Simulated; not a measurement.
# TeMoS: the cost of one run

Method: DFT PBE+D3(BJ), scalar-relativistic, plane waves, PAW.

2 further runs of the same task are left out: 2 set aside as unsound or not needed.

### 1 The starting structure

The structure is trigonal, space group P3m1 (No. 156). The conventional cell has a = 3.558 Å, b = 3.558 Å, c = 32.000 Å, α = 90.00°, β = 90.00°, γ = 120.00°. Around Mo (site symmetry 3m) lie 3 S at 2.65 Å and 3 Te at 2.65 Å. S (site symmetry 3m) is surrounded by 3 Mo at 2.65 Å. Te (site symmetry 3m) has 3 Mo at 2.65 Å as nearest neighbours.

Structure file:

```
Mo S Te
1.0
     3.55815    0.00000    0.00000
    -1.77907    3.08145    0.00000
     0.00000    0.00000   32.00000
Mo S Te
1 1 1
Direct
  0.00000 0.00000 0.50000
  0.33333 0.66667 0.55219
  0.33333 0.66667 0.44781
```

### 7 Setting up the map

Atoms count from 1 in the order of the input.

The upper layer of a bilayer is slid over the lower one; relaxed at each slide: the heights of all atoms; the origin of the map has Te6 above S2.

First coordinate, slide of the upper layer along the first cell vector, from Te6 above S2: 6 values from 0.000 to 0.833, periodic. Second coordinate, slide of the upper layer along the second cell vector, from Te6 above S2: 6 values from 0.000 to 0.833, periodic.

Relaxed at each point: the heights of all atoms. Points are written as (first, second).

The two vectors of the plane (Å): (3.327, 0.000, 0.000); (-1.664, 2.881, 0.000).

(The set-up runs are not shown.)

### 8 Point (0/6, 0/6) of the map's two axes

File input.yaml:

```yaml
crystal:
  lattice:
    - [3.3271966838, 0.0, 0.0]
    - [-1.6635983419, 2.8814368515, 0.0]
    - [0.0, 0.0, 24.279222426]
  atoms:
    - { symbol: Mo, position: [0.0, 0.0, 0.264042966] }
    - { symbol: S, position: [0.3333333333, 0.6666666667, 0.3249532079] }
    - { symbol: Te, position: [0.3333333333, 0.6666666667, 0.1853436622] }
    - { symbol: Mo, position: [0.6666666667, 1.3333333333, 0.5534101908] }
    - { symbol: S, position: [0.3333333333, 0.6666666667, 0.6143204327] }
    - { symbol: Te, position: [0.3333333333, 0.6666666667, 0.474710887] }
basis:
  ecutwfc: 420
kpoints:
  mp_grid: { grid: [9, 9, 1] }
hamiltonian:
  xc: pbe
  dispersion: d3bj
scf:
  occupations: { method: gaussian, width: 0.05 }
output:
  forces: true
  eigenvalues: true
relax:
  adjacent_minimum: "off"
  f_tol: 0.003
  max_steps: 20
  constraints: [{ site: 2 }, { sites: [0, 1, 3, 4, 5], fix: xy }]
efield:
  axis: 3
  dipole_correction: true
  ramp_width: 0.04
```

The run is started by

```bash
$ dft run input.yaml --threads 1 --pin off --max-ram 3072MiB --backend cpu --events-out ev --progress --plain --runs-dir out
```

What time and memory should one allow on 1 thread of AMD EPYC 7R43 (Zen 3), shared host?

About 49 s, with a peak of 0.51 GiB.
